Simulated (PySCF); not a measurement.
# C₄H₆F₂O₂: a tour of settings, part 2 of 2

PySCF 2.14.0. Atoms count from 0. Earlier steps stand in the parts before.

### 4 Excited states and response: PBE0/def2-SVP

Job settings and geometry (Å):

```
{"job": {"kind": "uv", "xc": "PBE0", "basis": "def2-SVP", "nstates": 12, "ntriplets": 0, "tda": false}, "charge": 0, "multiplicity": 1}
F      2.116584    -0.140792     0.657647
C      1.478239     0.158693    -0.544307
O      0.770239     1.305057    -0.391198
C     -0.333684     1.166264     0.504042
C     -1.225692     0.010529     0.057115
C     -0.336551    -1.219899    -0.098867
F     -1.018481    -2.222811    -0.707231
O      0.766539    -0.939749    -0.934933
H      2.266329     0.328901    -1.287581
H     -0.856495     2.121560     0.466699
H      0.042567     0.994281     1.520142
H     -2.015303    -0.181828     0.781076
H     -1.667789     0.231730    -0.916211
H      0.012821    -1.612411     0.871441
```

Method: TDDFT PBE0/def2-SVP, vertical, gas phase, core orbitals frozen in the response.

Log:

```text
coarse grid: 12408 points
cycle   1  E = -505.0083133195  dE =  1.332e+00  |g| = 9.816e-01  |ddm| = 3.897e+00
cycle   2  E = -504.8719171609  dE =  1.364e-01  |g| = 1.338e+00  |ddm| = 1.910e+00
cycle   3  E = -505.1772007349  dE = -3.053e-01  |g| = 7.092e-02  |ddm| = 1.173e+00
cycle   4  E = -505.1779468803  dE = -7.461e-04  |g| = 3.839e-02  |ddm| = 8.932e-02
cycle   5  E = -505.1782399093  dE = -2.930e-04  |g| = 6.983e-03  |ddm| = 4.019e-02
cycle   6  E = -505.1782466126  dE = -6.703e-06  |g| = 2.973e-03  |ddm| = 8.022e-03
final grid: 122688 points
cycle   7  E = -505.2606629041  dE = -3.453e-05  |g| = 1.162e-02  |ddm| = 3.037e-02
cycle   8  E = -505.2606399319  dE =  2.297e-05  |g| = 1.633e-02  |ddm| = 2.153e-02
cycle   9  E = -505.2606879916  dE = -4.806e-05  |g| = 7.457e-04  |ddm| = 1.276e-02
cycle  10  E = -505.2606880887  dE = -9.708e-08  |g| = 3.160e-04  |ddm| = 9.677e-04
cycle  11  E = -505.2606881055  dE = -1.685e-08  |g| = 6.971e-05  |ddm| = 2.971e-04
cycle  12  E = -505.2606881063  dE = -7.910e-10  |g| = 2.335e-05  |ddm| = 7.577e-05
converged SCF energy = -505.2606881063

Static polarisability (au): isotropic 45.794, principal 41.280 45.738 50.364

Singlet excitations
state   eV       nm        f      main configurations
  1   8.8436    140.2   0.00409   H->L 0.98
  2   9.1995    134.8   0.01421   H->L+1 0.96
  3   9.5009    130.5   0.01708   H-1->L 0.95
  4   9.8871    125.4   0.00048   H->L+2 0.68, H->L+4 0.12, H->L+3 0.12
  5   9.9928    124.1   0.07774   H-1->L+1 0.87
  6  10.1368    122.3   0.00287   H->L+3 0.49, H->L+2 0.26, H->L+4 0.18
  7  10.3415    119.9   0.00224   H->L+5 0.37, H->L+3 0.20, H->L+4 0.17
  8  10.4428    118.7   0.01042   H->L+4 0.34, H->L+5 0.19, H-3->L 0.15
  9  10.5063    118.0   0.02365   H-3->L 0.68, H->L+4 0.10
 10  10.5332    117.7   0.00218   H-2->L 0.82, H-3->L 0.11
 11  10.6642    116.3   0.01502   H-1->L+2 0.60, H->L+5 0.12
 12  10.7824    115.0   0.05160   H->L+6 0.62, H-3->L+1 0.13, H->L+5 0.12
```

It took 29 s on 1 thread of Arm Neoverse V2, shared host; peak memory 0.73 GiB.

The orbitals next to the gap, with their largest atomic shares:

| orbital | eV | atoms |
| --- | --- | --- |
| HOMO−3 | -10.05 | O2 29 %, O7 25 %, F0 12 % |
| HOMO−2 | -10.00 | O7 17 %, F0 17 %, H8 14 % |
| HOMO−1 | -9.10 | O2 39 %, H10 9 %, C3 8 % |
| HOMO | -8.41 | O7 35 %, O2 27 %, C4 11 % |
| LUMO | 1.72 | H11 20 %, H9 19 %, H10 15 % |
| LUMO+1 | 2.20 | H13 26 %, C5 15 %, H9 12 % |
| LUMO+2 | 2.95 | H8 57 %, C1 18 %, C3 6 % |

With each of the 12 states as a Gaussian band of 0.4 eV half-width at 1/e, the curve within the window shown has maxima at 123 nm (ε 4,000), 117 nm (ε 4,000) L/(mol cm). Beyond the last state computed it falls off for lack of states. The curve at chosen wavelengths:

```
 nm  ε (L/mol/cm)
112          1566
114          2981
115          3554
117          4046
118          4020
120          3878
121          3888
123          3967
124          3899
126          3378
127          2982
129          2203
130          1898
132          1484
133          1340
135          1093
136           972
138           728
139           613
141           410
142           326
144           195
145           146
147            77
148            54
150            24
```

Leading natural transition orbitals of singlet state 5: the hole lies on O2 42 %; H10 12 %; F0 8 %; the particle on H13 27 %; H10 12 %; C5 11 %.

Leading natural transition orbitals of singlet state 1: the hole lies on O2, O7 about 31 % each; C4 10 %; the particle on H9, H11 about 19 % each; H10 15 %; H12, H13 about 8 % each.

Further results of this job:

| property | computed |
| --- | --- |
| dipole moment (D) | 2.38 |
| polarisability (Å³) | 6.79 |
| HOMO–LUMO gap (eV) | 10.13 |
| −ε(HOMO) (eV) | 8.41 |

Orbitals, density, ELF and potential are computed afterwards from the orbital file.

Frontier orbitals at PBE0/def2-SVP, with the share of their density that lies nearest to each atom:

| orbital | energy (eV) | lies on |
| --- | --- | --- |
| HOMO | -8.41 | O7 35 %; O2 27 %; C4 10 % |
| LUMO | 1.72 | H9, H11 about 21 % each; H10 15 %; H12, H13 about 9 % each |

ELF in a plane through or near 6 of the atoms.

Ten even steps from '0' (0.00) to '9' (1.00):
```
0000000000000000000000000000
0000000000000000000000000000
0000000000000000000000000000
0000000000000378840000000000
0000000000000899993000000000
0000000023300799992000000000
0000000168864589940000000000
0000000158868525621111000000
0000000025767558856665200000
0000146653763136226877300000
0000479973153027745554100000
0000378864776657862100000000
0000011102844862432100000000
0000000014898426778620000000
0000000013664017738731000000
0000000000220017887410000000
0000000000000003332100000000
0000000000000000000000000000
0000000000000000000000000000
0000000000000000000000000000
```
The map spans 10.2 Å across and 9.7 Å up, centred on the molecule. Atoms in the plane (x, y in Å): C1 (-1.6, -0.2), O2 (-1.0, 1.0), C4 (1.2, 0.2), F6 (1.2, -2.2), O7 (-0.8, -1.2), H9 (0.6, 2.2).

On the surface of density 0.002 e/bohr³ the electrostatic potential runs from -1.15 V near O7 to 1.21 V near H11.

### 5 Shielding tensors: LC-wPBE/pcSseg-1

The job, as its differences from that of step 4:

```diff
@@ -1,2 +1,2 @@
-{"job": {"kind": "uv", "xc": "PBE0", "basis": "def2-SVP", "nstates": 12, "ntriplets": 0, "tda": false}, "charge": 0, "multiplicity": 1}
+{"job": {"kind": "nmr", "xc": "LC-wPBE", "basis": "pcSseg-1", "pop": false, "scf": {"guess": "vsap"}}, "charge": 0, "multiplicity": 1}
 F      2.116584    -0.140792     0.657647
```

Method: GIAO LC-wPBE/pcSseg-1 NMR shielding, non-relativistic, gas phase.

Log:

```text
final grid: 122688 points
cycle   1  E = -504.9552175389  dE = -5.834e-01  |g| = 2.110e+00  |ddm| = 3.589e+00
cycle   2  E = -505.0452754399  dE = -9.006e-02  |g| = 2.174e+00  |ddm| = 2.885e+00
cycle   3  E = -505.8217224701  dE = -7.764e-01  |g| = 3.518e-01  |ddm| = 1.304e+00
cycle   4  E = -505.8385750258  dE = -1.685e-02  |g| = 6.953e-02  |ddm| = 2.058e-01
cycle   5  E = -505.8394654042  dE = -8.904e-04  |g| = 1.295e-02  |ddm| = 7.224e-02
cycle   6  E = -505.8394995988  dE = -3.419e-05  |g| = 6.186e-03  |ddm| = 1.440e-02
cycle   7  E = -505.8395084669  dE = -8.868e-06  |g| = 1.142e-03  |ddm| = 7.287e-03
cycle   8  E = -505.8395088037  dE = -3.368e-07  |g| = 4.688e-04  |ddm| = 1.590e-03
cycle   9  E = -505.8395088654  dE = -6.166e-08  |g| = 1.388e-04  |ddm| = 6.807e-04
cycle  10  E = -505.8395088691  dE = -3.704e-09  |g| = 5.392e-05  |ddm| = 1.408e-04
cycle  11  E = -505.8395088699  dE = -7.900e-10  |g| = 9.873e-06  |ddm| = 7.073e-05
converged SCF energy = -505.8395088699

GIAO shielding tensors (ppm)
atom      isotropic    diamagn.    paramagn.     s11        s22        s33       span
  0 F      296.748     475.935    -179.187    181.887    332.237    376.121    194.234
  1 C       71.528     239.265    -167.737     50.655     75.809     88.120     37.465
  2 O      254.802     397.013    -142.210    180.375    264.873    319.159    138.783
  3 C      131.154     246.186    -115.033    100.935    118.283    174.242     73.307
  4 C      157.074     250.331     -93.257    150.749    155.964    164.510     13.761
  5 C       82.544     240.884    -158.340     60.505     75.653    111.473     50.969
  6 F      343.214     470.152    -126.938    269.612    365.756    394.273    124.661
  7 O      205.128     398.590    -193.462    147.198    190.734    277.453    130.254
  8 H       25.584      26.517      -0.934     22.560     22.886     31.304      8.744
  9 H       27.745      28.882      -1.136     22.962     26.488     33.786     10.824
 10 H       27.442      30.199      -2.757     23.418     26.461     32.446      9.028
 11 H       30.060      29.884       0.176     26.381     27.576     36.223      9.842
 12 H       29.520      30.001      -0.481     26.051     27.941     34.568      8.517
 13 H       25.633      29.506      -3.874     22.113     26.383     28.402      6.289
```

It took 31 s on 1 thread of Arm Neoverse V2, shared host; peak memory 0.78 GiB.

The references, computed at this level on geometries of the same kind, shield at (ppm): 1H TMS 31.78, 13C TMS 191.0, 19F CFCl3 200.5, 17O H2O 340.2. Their shielding less the atom's gives the shift. The references are single molecules in the gas phase, so shifts against H2O, NH3, PH3, H3PO4 or CFCl3 are not on the usual liquid scales and can be off by tens of ppm.

| atoms | environment | σ (ppm) | δ (ppm) |
| --- | --- | --- | --- |
| C1 | sp3 carbon bearing two oxygens bonded to F | 71.5 | 119.5 |
| C5 | sp3 CH bonded to F and O | 82.5 | 108.5 |
| C3 | sp3 CH2 bonded to O | 131.2 | 59.9 |
| C4 | sp3 CH2 in a ring | 157.1 | 33.9 |
| H8 | hydrogen on an sp3 carbon bearing two oxygens bonded to F | 25.58 | 6.20 |
| H13 | hydrogen on an sp3 CH bonded to F and O | 25.63 | 6.15 |
| H10 | hydrogen on an sp3 CH2 bonded to O | 27.44 | 4.34 |
| H9 | hydrogen on an sp3 CH2 bonded to O | 27.75 | 4.03 |
| H12 | hydrogen on an sp3 CH2 in a ring | 29.52 | 2.26 |
| H11 | hydrogen on an sp3 CH2 in a ring | 30.06 | 1.72 |
| F0 | fluorine on an sp3 carbon | 296.7 | -96.3 |
| F6 | fluorine on an sp3 carbon | 343.2 | -142.8 |
| O7 | ether oxygen | 205.1 | 135.0 |
| O2 | ether oxygen | 254.8 | 85.4 |

Ring of atoms C1, O2, C3, C4, C5, O7: NICS(0) -3.3, NICS(1) -1.8, NICS(1)zz 1.6 ppm (means of both faces). The ring holds saturated atoms, so no π current runs round it: these values come from its σ bonds, any local π bonds and neighbouring rings, and say nothing of aromaticity.

### 6 NMR shieldings: PBE0/STO-3G

The job, as its differences from that of step 5:

```diff
@@ -1,2 +1,2 @@
-{"job": {"kind": "nmr", "xc": "LC-wPBE", "basis": "pcSseg-1", "pop": false, "scf": {"guess": "vsap"}}, "charge": 0, "multiplicity": 1}
+{"job": {"kind": "nmr", "xc": "PBE0", "basis": "STO-3G", "pop": true, "scf": {"guess": "vsap"}}, "charge": 0, "multiplicity": 1}
 F      2.116584    -0.140792     0.657647
```

Level: GIAO PBE0/STO-3G NMR shielding, non-relativistic, gas phase.

Log:

```text
final grid: 122688 points
cycle   1  E = -498.3843080485  dE = -3.842e-01  |g| = 1.125e+00  |ddm| = 3.952e+00
cycle   2  E = -498.1438792539  dE =  2.404e-01  |g| = 1.598e+00  |ddm| = 3.624e+00
cycle   3  E = -498.8301374109  dE = -6.863e-01  |g| = 1.354e-01  |ddm| = 2.133e+00
cycle   4  E = -498.8354845491  dE = -5.347e-03  |g| = 5.773e-02  |ddm| = 2.766e-01
cycle   5  E = -498.8365348053  dE = -1.050e-03  |g| = 1.081e-02  |ddm| = 9.332e-02
cycle   6  E = -498.8365738084  dE = -3.900e-05  |g| = 2.188e-03  |ddm| = 1.852e-02
cycle   7  E = -498.8365753439  dE = -1.535e-06  |g| = 3.435e-04  |ddm| = 3.512e-03
cycle   8  E = -498.8365753844  dE = -4.051e-08  |g| = 7.469e-05  |ddm| = 5.982e-04
cycle   9  E = -498.8365753864  dE = -2.064e-09  |g| = 1.554e-05  |ddm| = 1.420e-04
cycle  10  E = -498.8365753865  dE = -5.957e-11  |g| = 7.264e-06  |ddm| = 3.011e-05
converged SCF energy = -498.8365753865

GIAO shielding tensors (ppm)
atom      isotropic    diamagn.    paramagn.     s11        s22        s33       span
  0 F      392.177     456.690     -64.514    358.212    395.637    422.681     64.469
  1 C      145.229     250.114    -104.885    115.822    155.770    164.094     48.272
  2 O      357.575     373.317     -15.741    311.106    362.610    399.010     87.905
  3 C      184.204     246.186     -61.982    160.607    174.477    217.528     56.921
  4 C      214.112     245.816     -31.704    206.985    217.254    218.098     11.113
  5 C      155.149     249.757     -94.608    125.764    153.714    185.968     60.204
  6 F      420.680     451.757     -31.077    378.006    414.313    469.721     91.715
  7 O      346.963     375.235     -28.273    303.305    346.095    391.488     88.183
  8 H       28.893      28.314       0.579     24.613     25.904     36.163     11.550
  9 H       30.505      29.354       1.151     25.227     27.705     38.582     13.354
 10 H       30.918      31.252      -0.334     26.839     28.315     37.601     10.762
 11 H       32.021      30.363       1.658     26.911     28.498     40.655     13.743
 12 H       31.684      30.752       0.932     26.762     28.350     39.941     13.179
 13 H       29.930      31.139      -1.209     26.169     28.281     35.339      9.170
```

Run time: 8 s. Hardware: 1 thread of Arm Neoverse V2, shared host; peak memory 0.62 GiB.

Key values: δ C1 90.9, C5 81.0, C3 52.0, C4 22.1, H8 4.12, H13 3.09 ppm.

### 7 Side by side: NMR shifts

Shifts (ppm) of some atoms, chosen among heavy atoms and hydrogens apart, with basis size and wall time:

| run | C1 | C5 | H13 | H10 | F6 | O7 | O2 | functions | time |
| --- | --- | --- | --- | --- | --- | --- | --- | --- | --- |
| LC-wPBE/pcSseg-1 | 119.5 | 108.5 | 6.15 | 4.34 | -142.8 | 135.0 | 85.4 | 166 | 31 s |
| PBE0/STO-3G | 90.9 | 81.0 | 3.09 | 2.10 | -123.6 | -3.5 | -14.1 | 46 | 8 s |

### 8 Results

This closing draws on all 2 parts.

| quantity | value |
| --- | --- |
| largest coupling of the table (KT2/6-31G) | 1J(F,C) F0–C1, -326.9 Hz |
| lowest singlet (PBE0/def2-SVP) | 8.84 eV (140 nm), f = 0.004 |
| brightest single state of those computed | state 5, 9.99 eV, f = 0.078 |
| potential on the surface of density 0.002 e/bohr³, 1st and 99th percentile | -1.15 V and 1.21 V |
| 13C shifts against TMS (LC-wPBE/pcSseg-1) | 119.5, 108.5, 59.9, 33.9 ppm |
| 1H shifts against TMS (LC-wPBE/pcSseg-1) | 6.20, 6.15, 4.34, 4.03, 2.26, 1.72 ppm |
| 19F shifts against CFCl3 (LC-wPBE/pcSseg-1) | -96.3, -142.8 ppm |
| 17O shifts against H2O (LC-wPBE/pcSseg-1) | 135.0, 85.4 ppm |
| range of the shift of O7 | -3.5 to 135.0 ppm |
| property runs in this session | 5, of which 0 failed and 2 gave unsound results |

In words: Single values in the summary come from the first sound run of each kind (KT2/6-31G; LC-wPBE/pcSseg-1; PBE0/def2-SVP), which need not be the best level. Of the pairs tabulated at KT2/6-31G, F0–C1 couples most strongly (-326.9 Hz; Fermi contact -332.7 Hz). Couplings across rotatable bonds belong to this one conformer; where others are populated, the observed values are averages. Density functionals describe couplings to fluorine poorly, F–F couplings above all, so those rows are rough. The lowest singlet, at 8.84 eV, is HOMO→LUMO 0.98 and is weak; of the 12 states computed, the strongest absorption comes from state 5 at 9.99 eV (the last state computed absorbs too, and its partners may lie past the list). At PBE0/def2-SVP, states above −ε(HOMO) (8.41 eV) lie where TDDFT describes them poorly and they hang on the basis; all those computed, the lowest too, are among them. The basis of PBE0/def2-SVP has no diffuse functions, so Rydberg states are missing and the high states are unreliable. The most deshielded hydrogen is H8 (hydrogen on an sp3 carbon bearing two oxygens bonded to F), at 6.20 ppm: its carbon carries F and O, which withdraws density. At LC-wPBE/pcSseg-1: Shielding is most anisotropic at F0 (span 194 ppm, paramagnetic term -179 ppm). Across the 2 runs the shift of O7 moves most, between -3.5 (PBE0/STO-3G) and 135.0 ppm (LC-wPBE/pcSseg-1). A minimal basis is unusable for shieldings, so that end is no result. Couplings from bases without tight functions are rough.
